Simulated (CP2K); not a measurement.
# PM6 run of C2H6FGeO (SMILES C[CH2][Ge]([OH])[F])

Aim: the energy change on altering one bond length of C2H6FGeO at PM6, from 2 runs. 

The calculation is run with CP2K 2026.2.

4 further runs of the same task are left out: 4 set aside as unsound or not needed.

## Step 1: The molecule

C2H6FGeO: 11 atoms, total charge 0, spin state doublet. As SMILES, `C[CH2][Ge]([OH])[F]`. Geometry: a rough force-field guess. This is one conformer, not always the lowest.

Bond lengths: C1–C2 1.455 Å, C2–Ge3 1.929 Å, Ge3–O4 1.731 Å, Ge3–F5 1.765 Å, C1–H6 1.150 Å, C1–H7 1.131 Å, C1–H8 1.101 Å, C2–H9 1.081 Å, C2–H10 1.113 Å, O4–H11 1.041 Å. Some angles: C1–C2–Ge3 110.2°, C2–Ge3–O4 113.1°, C2–Ge3–F5 109.9°, O4–Ge3–F5 109.3°, C1–C2–H9 110.3°, C1–C2–H10 110.4°, Ge3–C2–H9 107.6°, Ge3–C2–H10 107.8°, C2–C1–H6 113.7°, C2–C1–H7 111.8°.

## Step 2: The energy at PM6

mol.inp

```
&GLOBAL
 PROJECT_NAME mol
 RUN_TYPE ENERGY
 PRINT_LEVEL MEDIUM
&END GLOBAL

&FORCE_EVAL
 METHOD Quickstep
 &DFT
  MULTIPLICITY 2
  SPIN_POLARIZED T
  &QS
   METHOD PM6
   EPS_DEFAULT 1.0E-10
   &SE
    &COULOMB
     CUTOFF [angstrom] 50
     RC_RANGE [angstrom] 0
    &END COULOMB
    &EXCHANGE
     CUTOFF [angstrom] 50
     RC_RANGE [angstrom] 0
    &END EXCHANGE
   &END SE
  &END QS
  # cluster boundary conditions
  &POISSON
   PERIODIC NONE
   POISSON_SOLVER ANALYTIC
  &END POISSON
  &SCF
   SCF_GUESS ATOMIC
   EPS_SCF 1.0E-07
   MAX_SCF 100
   &DIAGONALIZATION
    ALGORITHM STANDARD
   &END DIAGONALIZATION
   &MIXING
    METHOD DIRECT_P_MIXING
    ALPHA 0.4
   &END MIXING
  &END SCF
  &PRINT
   &MOMENTS
    PERIODIC F
    REFERENCE COM
    MAX_MOMENT 1
   &END MOMENTS
   &MO ON
    ENERGIES T
    OCCUPATION_NUMBERS T
    NDIGITS 6
    &EACH
     QS_SCF 0
    &END EACH
    ADD_LAST NUMERIC
   &END MO
   &HIRSHFELD OFF
   &END HIRSHFELD
  &END PRINT
 &END DFT
 # structure
 &SUBSYS
  # vacuum box
  &CELL
   ABC 15.5 15.3 16.5
   PERIODIC NONE
  &END CELL
  &COORD
   C     -0.761300     0.106000    -1.016000
   C      0.282800    -0.738200    -0.455900
   Ge     1.171600     0.172400     0.993800
   O      0.106900     0.571300     2.298700
   F      1.937900     1.645600     0.396400
   H     -0.374700     1.110300    -1.421300
   H     -1.532400     0.391600    -0.239500
   H     -1.281600    -0.362100    -1.865900
   H      1.027600    -0.961400    -1.206900
   H     -0.154900    -1.677700    -0.050300
   H     -0.356300    -0.315000     2.587500
  &END COORD
  &TOPOLOGY
   &CENTER_COORDINATES
   &END CENTER_COORDINATES
  &END TOPOLOGY
 &END SUBSYS
&END FORCE_EVAL
```

The run is started by

```
$ OMP_NUM_THREADS=1 cp2k.psmp -i mol.inp > mol.out 2>&1
```

The program printed:

```text
CP2K| version string:                                       CP2K version 2026.2
[...]
 GLOBAL| Method name                                                        CP2K
[...]
 GLOBAL| Run type                                                         ENERGY
[...]
                             - Atoms:                                         11
[...]
                             - Spherical basis functions:                     26
[...]
 Number of electrons:                                                         16
[...]
     1 P_Mix/Diag. 0.40E+00    0.0     0.36494142       -36.3482178020 -3.63E+01
[...]
    31 DIIS/Diag.  0.69E-07    0.0     0.00000009       -42.9917000957 -1.28E-13
  *** SCF run converged in    31 steps ***
  Core-core repulsion energy [eV]:                           2155.19158173320648
  Core Hamiltonian energy [eV]:                             -1960.29952460198206
  Two-electron integral energy [eV]:                        -2729.51142216271910
  Electronic energy [eV]:                                   -3325.05523568334183
  Total energy [eV]:                                        -1169.86365395013490
  Atomic reference energy [eV]:                              1165.50238701898593
  Heat of formation [kcal/mol]:                              -100.57321264183587
[...]
 SE_DIPOLE| Moment [Debye]          1.64764027       4.18378392       0.47985701
 SE_DIPOLE| Derivative [a.u.]       0.00000000       0.00000000       0.00000000
 ENERGY| Total FORCE_EVAL ( QS ) energy [hartree]            -42.991700095703457
[...]
```

It took 0.51 s on 1 thread of Arm Neoverse N1, shared host; peak memory 0.14 GiB.

## Step 3: The distorted shape

qs.inp

```
&FORCE_EVAL
  METHOD QUICKSTEP
  &DFT
    MULTIPLICITY 2
    UKS T
    ! Quickstep
    &QS
      METHOD PM6
      EPS_DEFAULT 1.0E-10
      &SE
        &COULOMB
          CUTOFF [angstrom] 50
          RC_RANGE [angstrom] 0
        &END COULOMB
        &EXCHANGE
          CUTOFF [angstrom] 50
          RC_RANGE [angstrom] 0
        &END EXCHANGE
      &END SE
    &END QS
    &POISSON
      PERIODIC NONE
      POISSON_SOLVER ANALYTIC
    &END POISSON
    &SCF
      SCF_GUESS ATOMIC
      EPS_SCF 1.0E-07
      MAX_SCF 100
      &DIAGONALIZATION
        ALGORITHM STANDARD
      &END DIAGONALIZATION
      &MIXING
        METHOD DIRECT_P_MIXING
        ALPHA 0.4
      &END MIXING
    &END SCF
    &PRINT
      &MOMENTS
        PERIODIC F
        REFERENCE COM
        MAX_MOMENT 1
      &END MOMENTS
      &MO ON
        ENERGIES T
        OCCUPATION_NUMBERS T
        NDIGITS 6
        &EACH
          QS_SCF 0
        &END EACH
        ADD_LAST NUMERIC
      &END MO
      &HIRSHFELD OFF
      &END HIRSHFELD
    &END PRINT
  &END DFT
  &SUBSYS
    ! box in angstrom
    &CELL
      ABC 15.6 15.3 16.5
      PERIODIC NONE
    &END CELL
    &COORD
      C     -0.607063     0.048874    -1.171317
      C      0.437037    -0.795326    -0.611217
      Ge     1.325837     0.115274     0.838483
      O      0.261137     0.514174     2.143383
      F      2.092137     1.588474     0.241083
      H     -0.220463     1.053174    -1.576617
      H     -1.532400     0.391600    -0.239500
      H     -1.127363    -0.419226    -2.021217
      H      1.181837    -1.018526    -1.362217
      H     -0.000663    -1.734826    -0.205617
      H     -0.202063    -0.372126     2.432183
    &END COORD
    &TOPOLOGY
      &CENTER_COORDINATES
      &END CENTER_COORDINATES
    &END TOPOLOGY
  &END SUBSYS
&END FORCE_EVAL

&GLOBAL
  PROJECT_NAME qs
  RUN_TYPE ENERGY
  PRINT_LEVEL MEDIUM
&END GLOBAL
```

The run is started by

```
$ OMP_NUM_THREADS=1 cp2k.psmp qs.inp > qs.out
```

The program printed:

```text
CP2K| version string:                                       CP2K version 2026.2
[...]
 GLOBAL| Method name                                                        CP2K
[...]
 GLOBAL| Run type                                                         ENERGY
[...]
                             - Atoms:                                         11
[...]
                             - Spherical basis functions:                     26
[...]
 Number of electrons:                                                         16
[...]
     1 P_Mix/Diag. 0.40E+00    0.0     0.36778652       -36.4335534872 -3.64E+01
[...]
    25 DIIS/Diag.  0.70E-07    0.0     0.00000006       -42.9679945679 -2.42E-13
  *** SCF run converged in    25 steps ***
  Core-core repulsion energy [eV]:                           2145.36026534433086
  Core Hamiltonian energy [eV]:                             -1957.95513315378753
  Two-electron integral energy [eV]:                        -2713.24745184549101
  Electronic energy [eV]:                                   -3314.57885907653281
  Total energy [eV]:                                        -1169.21859373220218
  Atomic reference energy [eV]:                              1165.50238701898593
  Heat of formation [kcal/mol]:                               -85.69776945316532
[...]
 SE_DIPOLE| Moment [Debye]          1.76930834       4.16444370       0.38278058
 SE_DIPOLE| Derivative [a.u.]       0.00000000       0.00000000       0.00000000
 ENERGY| Total FORCE_EVAL ( QS ) energy [hartree]            -42.967994567850369
[...]
```

Wall time 0.49 s (1 thread of Arm Neoverse N1, shared host); peak memory 0.14 GiB.

## Step 4: Outcome

At PM6:

```
                                                         quantity            value
                                        first shape: total energy     -42.99170 Eh
                                       first shape: dipole moment           4.52 D
                  first shape: HOMO energy (highest over α and β)         -7.70 eV
                                   first shape: heat of formation  -100.6 kcal/mol
                                    distorted shape: total energy     -42.96799 Eh
                                   distorted shape: dipole moment           4.54 D
              distorted shape: HOMO energy (highest over α and β)         -7.67 eV
                               distorted shape: heat of formation   -85.7 kcal/mol
energy change with the C1–H7 bond stretched from 1.131 to 1.357 Å         0.645 eV
```

**Reading.** With the C1–H7 bond stretched from 1.131 to 1.357 Å the energy rises by 0.65 eV (62.2 kJ/mol). The first shape isn't relaxed at this level, so the change isn't measured from a minimum.
